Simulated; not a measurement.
**GeHCl3 (SMILES [Cl][GeH]([Cl])[Cl]) at BLYP/cc-pVDZ**

What is the electronic atomisation energy of GeHCl3 at BLYP/cc-pVDZ? 

Program for the calculation: unnamed code.

61 further runs of the same task are left out: 12 that didn't finish, 49 set aside as unsound or not needed. Runs told in other sessions of the task aren't counted.

## (1) The system as given

The species is GeHCl3 (5 atoms), meant as a singlet with charge 0. As SMILES, `[Cl][GeH]([Cl])[Cl]`. The coordinates come from a PBE0-D4/def2-TZVP relaxation.

Bond lengths: Cl1–Ge2 2.126 Å, Ge2–Cl3 2.126 Å, Ge2–Cl4 2.126 Å, Ge2–H5 1.525 Å. Angles: Cl1–Ge2–Cl3 108.5°, Cl1–Ge2–Cl4 108.5°, Cl3–Ge2–Cl4 108.5°, Cl1–Ge2–H5 110.4°, Cl3–Ge2–H5 110.5°, Cl4–Ge2–H5 110.5°.

## (2) A single-point energy at BLYP/cc-pVDZ

File run.yaml:

```yaml
crystal:
  periodic: [false, false, false]
  atoms:
    - {symbol: Cl, position_ang: [-1.177700, -0.012800, 1.700700]}
    - {symbol: Ge, position_ang: [0.102400, 0.090600, 0.006200]}
    - {symbol: Cl, position_ang: [1.117900, -1.767600, -0.185300]}
    - {symbol: Cl, position_ang: [-1.095100, 0.385600, -1.725800]}
    - {symbol: H, position_ang: [1.102600, 1.230700, 0.163000]}
basis:
  gaussian: {orbitals: cc-pVDZ}
total_charge: 0
hamiltonian: {xc: {name: BLYP}}
accuracy: high
output: {orbitals: {seedname: orbitals}}
```

On the command line:

```sh
dft run run.yaml --threads 1 --pin off --max-ram 3480MiB --events-out events.jsonl --progress --plain --runs-dir runs
```

Log:

```text
Warning: RAYON_NUM_THREADS=1 ignored (pool sized by the plan → 1); use --threads N
Functional definition: BLYP
  name "BLYP"
  parameter beta = 0.0042
  parameter a = 0.04918
  parameter b = 0.132
  parameter c = 0.2533
  parameter d = 0.349
  exchange = b88_x(beta = beta)
  correlation = lyp_c(a = a, b = b, c = c, d = d)
1925 factors; integrals over basis functions are off by at most 4.6e-9 eV
mean field evaluation 1: about -94105.0560 eV, gradient 2.2e1 eV
mean field evaluation 2: about -94103.9315 eV, gradient 3.0e1 eV
mean field evaluation 4: about -94106.2773 eV, gradient 6.2e-1 eV
mean field evaluation 8: about -94106.2771 eV, gradient 7.7e-3 eV
mean field evaluation 16: about -94106.2771 eV, gradient 1.3e-7 eV
mean field -94106.27711908 eV, -3458.3418966005 hartree, gradient 3.9e-8 eV, S^2 0.000000; 0 other end points of the search recorded, 0 dependent functions left out
reference -94106.27717220 eV, -3458.3418985526 hartree; 42, 42 occupied and 44, 44 virtual orbitals, 1925 factors
Total energy: -94106.27717220 eV, -3458.3418985526 hartree
```

It took 15 s on 1 thread of Arm Neoverse N1, shared host; peak memory 0.22 GiB.

## (3) The Cl atom

File run.yaml:

```yaml
crystal:
  periodic: [false, false, false]
  atoms:
    - {symbol: Cl, position_ang: [0.000000, 0.000000, 0.000000]}
basis:
  gaussian:
    orbitals: cc-pVDZ
magnetization:
  spin_polarized: true
  initial_magnetization: 1
hamiltonian:
  xc: {name: BLYP}
accuracy: high
```

Run the same way, it converges to -460.13939 Eh (log not shown).

## (4) The Ge atom at the same level

File input.yaml:

```yaml
crystal:
  periodic: [false, false, false]
  atoms:
    - symbol: Ge
      position_ang: [0.000000, 0.000000, 0.000000]
basis:
  gaussian: {orbitals: cc-pVDZ}
magnetization: {spin_polarized: true, initial_magnetization: 2}
hamiltonian: {xc: {name: BLYP}}
accuracy: high
```

Run the same way, it converges to -2076.95291 Eh (log not shown).

## (5) The H atom at the same level

File input.yaml:

```yaml
crystal:
  periodic: [false, false, false]
  atoms:
    - {symbol: H, position_ang: [0.000000, 0.000000, 0.000000]}
basis:
  gaussian: {orbitals: cc-pVDZ}
hamiltonian: {xc: {name: BLYP}}
magnetization: {spin_polarized: true, initial_magnetization: 1}
accuracy: high
```

Run the same way, it converges to -0.49640 Eh (log not shown).

## (6) Results

At BLYP/cc-pVDZ:

```
                     quantity           value
       molecule: total energy  -3458.34190 Eh
        molecule: HOMO energy        -7.60 eV
        molecule: LUMO energy        -2.21 eV
      molecule: HOMO–LUMO gap         5.39 eV
        Cl atom: total energy   -460.13939 Eh
                Cl atom: ⟨S²⟩           0.751
        Ge atom: total energy  -2076.95291 Eh
                Ge atom: ⟨S²⟩           2.001
         H atom: total energy     -0.49640 Eh
                 H atom: ⟨S²⟩           0.750
electronic atomisation energy       12.909 eV
```

In words: Taking the molecule apart into free atoms costs 12.91 eV (1246 kJ/mol), before zero-point energy and without spin-orbit coupling.
